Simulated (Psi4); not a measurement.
**HF/3-21G run of [GaH2F2]− (SMILES [F][GaH2-][F])**

What is the vertical ionisation energy of [GaH2F2]− at HF/3-21G? Input form: a Python script.

Program for the calculation: Psi4 1.11.

**1. The system as given**

[GaH2F2]− has 5 atoms, charge -1, and is taken as a singlet. SMILES: `[F][GaH2-][F]`. Geometry: a GFN2-xTB relaxation, a rough one for these elements and not checked as a minimum.

Bond lengths: F1–Ga2 1.795 Å, Ga2–F3 1.796 Å, Ga2–H4 1.555 Å, Ga2–H5 1.555 Å. Angles: F1–Ga2–F3 108.1°, F1–Ga2–H4 107.9°, F1–Ga2–H5 107.9°, F3–Ga2–H4 107.8°, F3–Ga2–H5 107.8°, H4–Ga2–H5 117.1°.

**2. Energy and gradient at HF/3-21G**

Input file run.py:

```python
import psi4

psi4.set_memory(1600000000)
psi4.set_num_threads(1)
psi4.core.set_output_file('f2gah2.out', False)

mol = psi4.geometry("""
-1 1
F     -0.274910    -0.534640     1.633010
Ga     0.069440    -0.037490    -0.057030
F     -1.087530     1.262430    -0.501770
H     -0.208340    -1.257870    -0.979630
H      1.501350     0.567570    -0.094580
symmetry c1
no_reorient
no_com
""")

psi4.set_options({
    'basis': '3-21G',
    'puream': True,
    'e_convergence': 1e-09,
    'd_convergence': 1e-08,
    'scf_type': 'pk',
})

e_tot, wfn = psi4.gradient('scf', return_wfn=True)
psi4.oeprop(wfn, 'WIBERG_LOWDIN_INDICES', 'MAYER_INDICES', 'QUADRUPOLE', title='SCF')
print('gradient / Eh bohr^-1')
print(e_tot.np.round(6))
print(f'energy = {wfn.energy():.10f} Eh')
for k, v in sorted(psi4.core.scalar_variables().items()):
    print(f'{k:45s} {v:18.10f}')
```

Started as:

```bash
python run.py
```

f2gah2.out:

```text
[...]
  Running in c1 symmetry.
[...]
  Nuclear repulsion =  207.522729931227303
[...]
  Multiplicity = 1
[...]
  Nalpha       = 26
  Nbeta        = 26
[...]
    Number of basis functions: 44
[...]
   @RHF iter   1: -2112.52429434778924   -4.68359e+00   1.71639e-02 DIIS/ADIIS
[...]
   @RHF iter  10: -2112.93433721065458   -2.27374e-12   9.06207e-09 DIIS
[...]
    Orbital Energies [Eh]
    ---------------------
    Doubly Occupied:
       1A   -376.200606     2A    -47.729374     3A    -41.988424
       4A    -41.988422     5A    -41.988149     6A    -25.826227
       7A    -25.825702     8A     -6.116488     9A     -4.192336
      10A     -4.191937    11A     -4.190917    12A     -1.241276
      13A     -1.236348    14A     -0.876229    15A     -0.874076
      16A     -0.872190    17A     -0.872008    18A     -0.870704
      19A     -0.420812    20A     -0.347032    21A     -0.339049
      22A     -0.337903    23A     -0.317119    24A     -0.308977
      25A     -0.259353    26A     -0.197104
[...]
  @RHF Final Energy: -2112.93433721065458
   => Energetics <=
    Nuclear Repulsion Energy =            207.5227299312273033
    One-Electron Energy =               -3381.6966027205453429
    Two-Electron Energy =                1061.2395355786634354
    Total Energy =                      -2112.9343372106545758
[...]
  -Total Gradient:
     Atom            X                  Y                   Z
    ------   -----------------  -----------------  -----------------
       1       -0.001771748104    -0.010299548422     0.024648995019
       2        0.035332525482    -0.019129357459    -0.028896632410
       3       -0.015424271529     0.019686020587    -0.010736555556
       4        0.001842119696     0.016510184207     0.013145005111
       5       -0.019978625530    -0.006767298925     0.001839187827
[...]
 Multipole Moments:
 ------------------------------------------------------------------------------------
     Multipole            Electronic (a.u.)      Nuclear  (a.u.)        Total (a.u.)
 ------------------------------------------------------------------------------------
 L = 1.  Multiply by 2.5417464519 to convert [e a0] to [Debye]
 Dipole X            :         17.2011442          -16.6604113            0.5407329
 Dipole Y            :         -9.1676812            8.8772152           -0.2904660
 Dipole Z            :        -14.3152387           13.8687378           -0.4465009
 Magnitude           :                                                    0.7590293
 L = 2.  Multiply by 1.3450342976 to convert [e a0^2] to [Debye ang]
 Quadrupole XX       :        -74.7420310           49.1793113          -25.5627197
 Quadrupole XY       :         36.6696090          -35.7109703            0.9586388
[...]
```

The script printed:

```text
gradient / Eh bohr^-1
[[-0.001772 -0.0103    0.024649]
 [ 0.035333 -0.019129 -0.028897]
 [-0.015424  0.019686 -0.010737]
 [ 0.001842  0.01651   0.013145]
 [-0.019979 -0.006767  0.001839]]
energy = -2112.9343372107 Eh
CURRENT ENERGY                                  -2112.9343372107
CURRENT REFERENCE ENERGY                        -2112.9343372107
DD SOLVATION ENERGY                                 0.0000000000
HF KINETIC ENERGY                                2113.5076405708
HF POTENTIAL ENERGY                             -4226.4419777815
HF TOTAL ENERGY                                 -2112.9343372107
HF VIRIAL RATIO                                     1.9997287432
NUCLEAR REPULSION ENERGY                          207.5227299312
ONE-ELECTRON ENERGY                             -3381.6966027205
PCM POLARIZATION ENERGY                             0.0000000000
PE ENERGY                                           0.0000000000
SCF ITERATION ENERGY                            -2112.9343372107
SCF ITERATIONS                                     10.0000000000
SCF TOTAL ENERGY                                -2112.9343372107
TWO-ELECTRON ENERGY                              1061.2395355787
```

Wall time 2.2 s (1 thread of Intel Xeon Platinum 8375C at 2.90GHz (Ice Lake), shared host); peak memory 0.2 GiB.

**3. Doublet neutral GaH2F2**

Input file run.py:

```python
import psi4

psi4.set_memory('1600 MB')
psi4.set_num_threads(1)
psi4.set_output_file('f2gah2.out', False)

m = psi4.geometry("""
0 2
F
Ga 1 1.794985
F 2 1.796153 1 108.05961
H 2 1.554889 1 107.87913 3 -116.32182
H 2 1.554951 4 117.10292 3 -121.67409
symmetry c1
no_reorient
no_com
""")

psi4.set_options({
    'basis': '3-21G',
    'reference': 'uhf',
    'puream': True,
    'e_convergence': 1e-09,
    'd_convergence': 1e-08,
    'scf_type': 'pk',
    'maxiter': 200,
})

e_tot = psi4.gradient("scf", molecule=m)
print('gradient / Eh bohr^-1')
print(e_tot.np.round(6))
```

Started as:

```bash
python run.py
```

f2gah2.out:

```text
[...]
  Running in c1 symmetry.
[...]
  Nuclear repulsion =  207.522715312695794
[...]
  Multiplicity = 2
[...]
  Nalpha       = 26
  Nbeta        = 25
[...]
    Number of basis functions: 44
[...]
   @UHF iter   1: -2112.41530568874987   -4.57460e+00   1.61279e-02 ADIIS/DIIS
[...]
   @UHF iter  17: -2112.76609533552801   -5.00222e-12   5.99852e-09 DIIS
[...]
   @S^2 Observed:                8.150947061E-01
[...]
    Orbital Energies [Eh]
    ---------------------
    Alpha Occupied:
       1A   -376.500605     2A    -48.029278     3A    -42.289704
       4A    -42.288095     5A    -42.287473     6A    -26.065513
       7A    -26.065028     8A     -6.413912     9A     -4.495291
      10A     -4.487386    11A     -4.485126    12A     -1.471888
      13A     -1.467224    14A     -1.178873    15A     -1.175540
      16A     -1.170356    17A     -1.165396    18A     -1.160159
      19A     -0.721586    20A     -0.626226    21A     -0.579432
      22A     -0.561613    23A     -0.546936    24A     -0.540731
      25A     -0.533701    26A     -0.533210
    Alpha Virtual:
[...]
  @UHF Final Energy: -2112.76609533552801
   => Energetics <=
    Nuclear Repulsion Energy =            207.5227153126957944
    One-Electron Energy =               -3367.7392511149159873
    Two-Electron Energy =                1047.4504404666920436
    Total Energy =                      -2112.7660953355280071
  UHF NO Occupations:
  HONO-2 :   24  A 1.9992052
  HONO-1 :   25  A 1.9678633
[...]
 Multipole Moments:
 ------------------------------------------------------------------------------------
     Multipole            Electronic (a.u.)      Nuclear  (a.u.)        Total (a.u.)
 ------------------------------------------------------------------------------------
 L = 1.  Multiply by 2.5417464519 to convert [e a0] to [Debye]
 Dipole X            :          0.0008170            0.0002947            0.0011117
 Dipole Y            :          0.5131898            0.9678458            1.4810356
 Dipole Z            :          0.3667586            0.7056923            1.0724509
 Magnitude           :                                                    1.8285564
[...]
  -Total Gradient:
     Atom            X                  Y                   Z
    ------   -----------------  -----------------  -----------------
       1       -0.000016844178    -0.000672195293    -0.053831475237
       2        0.000091703784     0.102744696066     0.074123192197
       3       -0.000010504504    -0.051807528180     0.016219246990
       4        0.019059705219    -0.025130774353    -0.018253203783
       5       -0.019124060320    -0.025134198251    -0.018257760122
[...]
```

The script printed:

```text
gradient / Eh bohr^-1
[[-1.70000e-05 -6.72000e-04 -5.38310e-02]
 [ 9.20000e-05  1.02745e-01  7.41230e-02]
 [-1.10000e-05 -5.18080e-02  1.62190e-02]
 [ 1.90600e-02 -2.51310e-02 -1.82530e-02]
 [-1.91240e-02 -2.51340e-02 -1.82580e-02]]
```

It took 2.5 s on 1 thread of Intel Xeon Platinum 8375C at 2.90GHz (Ice Lake), shared host; peak memory 0.2 GiB.

**4. Summary of results**

Level: HF/3-21G.

```
                                                                quantity           value
                                         singlet [GaH2F2]−: total energy  -2112.93434 Eh
                                          singlet [GaH2F2]−: HOMO energy        -5.36 eV
                                          singlet [GaH2F2]−: LUMO energy         9.28 eV
singlet [GaH2F2]−: HOMO–LUMO gap (to an unbound level, set by the basis)        14.64 eV
                             singlet [GaH2F2]−: largest force on an atom      2.545 eV/Å
                                    doublet neutral GaH2F2: total energy  -2112.76610 Eh
                                   doublet neutral GaH2F2: dipole moment          4.65 D
              doublet neutral GaH2F2: HOMO energy (highest over α and β)       -12.49 eV
               doublet neutral GaH2F2: LUMO energy (lowest over α and β)        -3.83 eV
                                            doublet neutral GaH2F2: ⟨S²⟩           0.815
                        doublet neutral GaH2F2: largest force on an atom      6.515 eV/Å
                     vertical detachment energy (to the doublet neutral)        4.578 eV
```

The vertical ionisation energy comes to 4.58 eV (442 kJ/mol). The largest force (singlet [GaH2F2]−) is 2.54 eV/Å: the shape isn't a stationary point for this species at this level. The negative HOMO energy of the first species, 5.36 eV, lies 0.79 eV above that difference.
